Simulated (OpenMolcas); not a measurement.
# A workflow on C2HF2Si (SMILES [C]#C[SiH](F)F)

Wanted: a single-point energy (ROHF/ANO-R0), then the energy (CASSCF(3,3)/ANO-R1), then the energy along one coordinate (CASPT2(3,3)/ANO-R1), then the energy along one coordinate (SC-NEVPT2(3,3)/ANO-R1), then the energy along one coordinate (MC-PDFT[tPBE](3,3)/ANO-R1) of C2HF2Si. 

Program for the calculation: OpenMolcas 26.06.

### 1 The structure to begin with

C2HF2Si: 6 atoms, total charge 0, spin state doublet. As SMILES, `[C]#C[SiH](F)F`. The coordinates come from a PBE0-D4/def2-TZVP relaxation.

Bond lengths: C1–C2 1.211 Å, C2–Si3 1.812 Å, Si3–F4 1.580 Å, Si3–F5 1.580 Å, Si3–H6 1.468 Å. Angles: C1–C2–Si3 176.8°, C2–Si3–F4 108.8°, C2–Si3–F5 108.8°, F4–Si3–F5 107.9°, C2–Si3–H6 112.5°, F4–Si3–H6 109.4°, F5–Si3–H6 109.4°.

### 2 A single-point energy at ROHF/ANO-R0 (sfX2C) (run 1)

File mol.xyz:

```xyz
6

C      0.858400    -2.085100     1.052200
C      0.445300    -1.082600     0.512900
Si    -0.183000     0.459200    -0.201300
F     -1.479900     0.138200    -1.044000
F      0.904100     1.043400    -1.187100
H     -0.502800     1.463000     0.821300
```

File step1.input:

```
* C2HF2Si Hartree-Fock
>>> EXPORT MOLCAS_PRINT=2

&gateway
  coord
  mol.xyz
  basis
  ANO-R0
  group
  NoSym

&seward

&scf
  uhf
  spin
  2
  prorbitals
  0

&rasscf
  fileorb
  $Project.UnaOrb
  spin
  2
  nactel
  1 0 0
  inactive
  22
  ras2
  1
  outorbitals
  Canonical
  orblisting
  Nothing
```

Run with:

```
$ export MOLCAS_MEM=1860
$ pymolcas step1.input > step1.log
```

The log of the run, shortened:

```text
--- Start Module: gateway ---
[...]
--- Stop Module: gateway /rc=_RC_ALL_IS_WELL_ ---
[...]
      Basis functions           30
[...]
--- Start Module: scf ---
[...]
       Convergence after  17 Iterations
[...]
::    Total SCF energy                               -564.3940440814
[...]
      Total spin, S                                     0.6949162699
[...]
--- Stop Module: scf /rc=_RC_ALL_IS_WELL_ ---
[...]
--- Start Module: rasscf ---
[...]
      Number of active orbitals                  1
[...]
      Spin quantum number                      0.5
[...]
      Active orbitals                            1
[...]
      Number of CSFs                             1
[...]
      Number of root(s) required                 1
[...]
      Convergence after 12 iterations
[...]
      printout of CI-coefficients larger than  0.05 for root  1
      energy=    -564.376371
      conf/sym  1     Coeff  Weight
             1  u   1.00000 1.00000
      Natural orbitals and occupation numbers for root  1
      sym 1:   1.000000
      ************************************************************************************************************************
      *                                                    Final results                                                     *
[...]
::    RASSCF root number  1 Total energy:   -564.37637142
[...]
      Total electronic charge=   45.000000
      Total            charge=   -0.000000
[...]
      Dipole Moment (debye):
      Origin of the operator (angstrom)=   -0.0101   -0.0137   -0.3123
                   X=  2.7405E-01               Y= -7.2244E-01               Z= -8.7281E-03           Total=  7.7272E-01
      Quadrupole Moment (debye*angstrom):
[...]
--- Stop Module: rasscf /rc=_RC_ALL_IS_WELL_ ---
[...]
```

Run time: 6.9 s. Hardware: 1 thread of Intel Xeon at 2.70GHz, shared host; peak memory 0.38 GiB.

### 3 The energy at CASSCF(3,3)/ANO-R1 (sfX2C, RICD fitting) (run 2)

mol.xyz is that of step 2.

File step2.inp:

```
* C2HF2Si CASSCF

&GATEWAY
  COORD=mol.xyz
  BASIS=ANO-R0
  GROUP=NoSym

&SEWARD

&RASSCF
  FILEORB=$CurrDir/step1.RasOrb
  ALTER=2
  1 13 22
  1 24 27
  SPIN=2
  NACTEL=3 0 0
  INACTIVE=21
  RAS2=3
  ORBLISTING=Nothing
>>> COPY $Project.RunFile RUNFIL1
>>> COPY $Project.RasOrb INPORB

&GATEWAY
  COORD=mol.xyz
  BASIS=ANO-R1
  GROUP=NoSym
  RICD

&SEWARD
>>> COPY $Project.RunFile RUNFIL2

&EXPBAS

&RASSCF
  FILEORB=$Project.ExpOrb
  SPIN=2
  NACTEL=3 0 0
  INACTIVE=21
  RAS2=3
  ORBLISTING=Nothing
```

Run with:

```
$ export MOLCAS_MEM=1860
$ pymolcas step2.inp > step2.log
```

The log of the run, shortened:

```text
--- Start Module: gateway ---
[...]
      Basis functions           30
[...]
      Number of active orbitals                  3
[...]
      Spin quantum number                      0.5
[...]
      Active orbitals                            3
[...]
      Number of CSFs                             8
[...]
      Number of root(s) required                 1
[...]
      Convergence after 17 iterations
[...]
      printout of CI-coefficients larger than  0.05 for root  1
      energy=    -564.385810
      conf/sym  111     Coeff  Weight
             1  2u0   0.99658 0.99318
             8  0u2   0.08144 0.00663
      Natural orbitals and occupation numbers for root  1
      sym 1:   1.986535   0.999840   0.013624
      ************************************************************************************************************************
      *                                                    Final results                                                     *
[...]
::    RASSCF root number  1 Total energy:   -564.38581043
[...]
      Basis functions           79
[...]
      Convergence after 24 iterations
[...]
::    RASSCF root number  1 Total energy:   -565.01744601
[...]
      Total electronic charge=   45.000000
      Total            charge=   -0.000000
[...]
```

Wall time 16 s (1 thread of Intel Xeon at 2.70GHz, shared host); peak memory 0.38 GiB.

(Continued in part 2 of 4.)
